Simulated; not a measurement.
**One shape, several levels: SnH2F (SMILES [F][SnH2])**

Wanted: a comparison of 6 runs (U-r2SCAN/STO-3G, U-revPBE/STO-3G, U-wB97M-V/STO-3G, UBLYP/STO-3G, UMP2/STO-3G, UBCCD(T)/STO-3G) of SnH2F. 

Program for the calculation: unnamed code.

59 further runs of the same task are left out: 7 that didn't finish, 52 set aside as unsound or not needed.

### Step 1. The structure to begin with

SnH2F: 4 atoms, total charge 0, spin state doublet. SMILES: `[F][SnH2]`. The H4–Sn2 distance was set to 4.316 Å, away from the relaxed value. At this shape a bond of the SMILES string is far longer than usual.

Bond lengths: F1–Sn2 1.932 Å, Sn2–H3 1.726 Å. Angles: F1–Sn2–H3 103.3°.

### Step 2. The energy at U-r2SCAN/STO-3G (run 1)

job.yaml reads:

```yaml
crystal:
  periodic: [false, false, false]
  atoms:
    - {symbol: F, position_ang: [-2.103690, -2.692556, 1.013293]}
    - {symbol: Sn, position_ang: [-0.522790, -2.744756, -0.095707]}
    - {symbol: H, position_ang: [0.633010, -3.556956, 0.896693]}
    - {symbol: H, position_ang: [0.395700, 1.426200, -0.716700]}
basis:
  gaussian: {orbitals: STO-3G}
magnetization: {spin_polarized: true, initial_magnetization: 1}
hamiltonian: {xc: r2scan}
accuracy: high
```

The run is started by

```sh
dft run job.yaml --threads 1 --pin off --max-ram 2610MiB --events-out events.jsonl --progress --plain --runs-dir runs
```

The log of the run:

```text
Warning: RAYON_NUM_THREADS=1 ignored (pool sized by the plan → 1); use --threads N
Functional definition: r2SCAN
  name "r2SCAN"
  parameter k0 = 0.174
  parameter k1 = 0.065
  parameter a1 = 4.9479
  exchange = r2scan_x(k0 = k0, k1 = k1, a1 = a1)
  correlation = r2scan_c
599 factors; integrals over basis functions are off by at most 4.9e-9 eV
mean field evaluation 1: about -165023.8336 eV, gradient 9.6e0 eV
mean field evaluation 2: about -165016.8062 eV, gradient 2.1e1 eV
mean field evaluation 4: about -165023.7029 eV, gradient 1.1e1 eV
mean field evaluation 8: about -165034.0746 eV, gradient 5.6e-1 eV
mean field evaluation 16: about -165034.0733 eV, gradient 1.4e-6 eV
mean field -165034.07329345 eV, -6064.8903294218 hartree, gradient 1.8e-8 eV, S^2 0.750087; 2 other end points of the search recorded, 0 dependent functions left out
reference -165034.07329446 eV, -6064.8903294587 hartree; 31, 30 occupied and 3, 4 virtual orbitals, 599 factors
Total energy: -165034.07329446 eV, -6064.8903294587 hartree
```

It took 8.1 s on 1 thread of Arm Neoverse V2, shared host; peak memory 0.23 GiB.

### Step 3. The energy at U-revPBE/STO-3G (run 2)

job.yaml reads:

```yaml
basis:
  gaussian:
    orbitals: STO-3G
crystal:
  periodic: [false, false, false]
  atoms:
    - {symbol: F, position_ang: [-2.103690, -2.692556, 1.013293]}
    - {symbol: Sn, position_ang: [-0.522790, -2.744756, -0.095707]}
    - {symbol: H, position_ang: [0.633010, -3.556956, 0.896693]}
    - {symbol: H, position_ang: [0.395700, 1.426200, -0.716700]}
magnetization:
  spin_polarized: true
  initial_magnetization: 1
hamiltonian:
  xc: {name: revPBE}
accuracy: high
```

The run is started by

```sh
dft run job.yaml --threads 1 --pin off --max-ram 2610MiB --events-out events.jsonl --progress --plain --runs-dir runs
```

The log of the run:

```text
Warning: RAYON_NUM_THREADS=1 ignored (pool sized by the plan → 1); use --threads N
Functional definition: revPBE
  name "revPBE"
  parameter kappa = 1.245
  parameter beta = 0.06672455060314922
  exchange = pbe_x(kappa = kappa, mu = beta*pi^2/3)
  correlation = pbe_c(beta = beta)
599 factors; integrals over basis functions are off by at most 4.9e-9 eV
mean field evaluation 1: about -165009.7919 eV, gradient 8.3e0 eV
mean field evaluation 2: about -165004.3801 eV, gradient 1.3e1 eV
mean field evaluation 4: about -165009.2115 eV, gradient 1.3e1 eV
mean field evaluation 8: about -165019.3480 eV, gradient 2.4e0 eV
mean field evaluation 16: about -165019.7860 eV, gradient 3.1e-2 eV
mean field evaluation 32: about -165019.6365 eV, gradient 1.0e0 eV
mean field -165019.78599913 eV, -6064.3652810397 hartree, gradient 2.9e-8 eV, S^2 0.750009; 2 other end points of the search recorded, 0 dependent functions left out
reference -165019.78600196 eV, -6064.3652811436 hartree; 31, 30 occupied and 3, 4 virtual orbitals, 599 factors
Total energy: -165019.78600196 eV, -6064.3652811436 hartree
```

Run time: 3.9 s. Hardware: 1 thread of Arm Neoverse V2, shared host; peak memory 0.13 GiB.

Runs 3 to 5 aren't shown in full; the table further down has their settings and results.

### Step 4. The energy at UBCCD(T)/STO-3G (run 6)

input.yaml reads:

```yaml
crystal:
  periodic: [false, false, false]
  atoms:
    - symbol: F
      position_ang: [-2.103690, -2.692556, 1.013293]
    - symbol: Sn
      position_ang: [-0.522790, -2.744756, -0.095707]
    - symbol: H
      position_ang: [0.633010, -3.556956, 0.896693]
    - symbol: H
      position_ang: [0.395700, 1.426200, -0.716700]
basis:
  gaussian:
    orbitals: STO-3G
correlation:
  method: bccd_t
  frozen_orbitals: {F: 1, H: 0, Sn: 18}
accuracy: high
magnetization:
  spin_polarized: true
  initial_magnetization: 1
scf:
  omitted_lower_state_checks: [cluster_reference, increment]
```

The run is started by

```sh
dft run input.yaml --threads 1 --pin off --max-ram 2610MiB --events-out events.jsonl --progress --plain --runs-dir runs
```

The log of the run:

```text
Warning: RAYON_NUM_THREADS=1 ignored (pool sized by the plan → 1); use --threads N
[... 15 lines left out ...]
19 core orbitals not correlated: weight in the atoms' cores, before any rotation towards them, 1.000 or more for the frozen orbitals, at most 0.000 for the correlated occupied ones
[... 38 lines left out ...]
Total energy: -164966.28692423 eV, -6062.3992263001 hartree
Checks for a lower state left out: cluster_reference, increment
```

Wall time 2.3 s (1 thread of Arm Neoverse V2, shared host); peak memory 0.11 GiB.

### Step 5. The series

| run | level | frozen core orbitals | energy (Eh) | ⟨S²⟩ | wall time |
| --- | --- | --- | --- | --- | --- |
| 1 | U-r2SCAN/STO-3G | – | -6064.890329 | 0.750 | 8.1 s |
| 2 | U-revPBE/STO-3G | – | -6064.365281 | 0.750 | 3.9 s |
| 3 | U-wB97M-V/STO-3G | – | -6064.831959 | 0.750 | 36 s |
| 4 | UBLYP/STO-3G | – | -6064.560833 | 0.750 | 3.9 s |
| 5 | UMP2/STO-3G | 19 | -6062.372576 | 1.009 | 2.1 s |
| 6 | UBCCD(T)/STO-3G | 19 | -6062.399226 | 1.009 | 2.3 s |

### Step 6. Summary of results

| quantity | value |
| --- | --- |
| run 6: total energy | -6062.39923 Eh |
| run 6: correlation energy (19 core orbitals frozen) | -72.4 mEh |
| run 6: (T) correction | -8.03 mEh |
| run 6: ⟨S²⟩ of the reference determinant | 1.009 |

In words: Totals of different functionals can't be ranked against each other. In runs 1, 2, 3, 4, 5, 6 the basis is minimal, so the values are rough. In runs 1, 2, 3, 4, 5, 6 relativity is left out where basis or elements ask for it. Spin contamination of the reference: run 5 ⟨S²⟩ = 1.01, run 6 ⟨S²⟩ = 1.01. All runs together took 56 s, the longest 36 s.
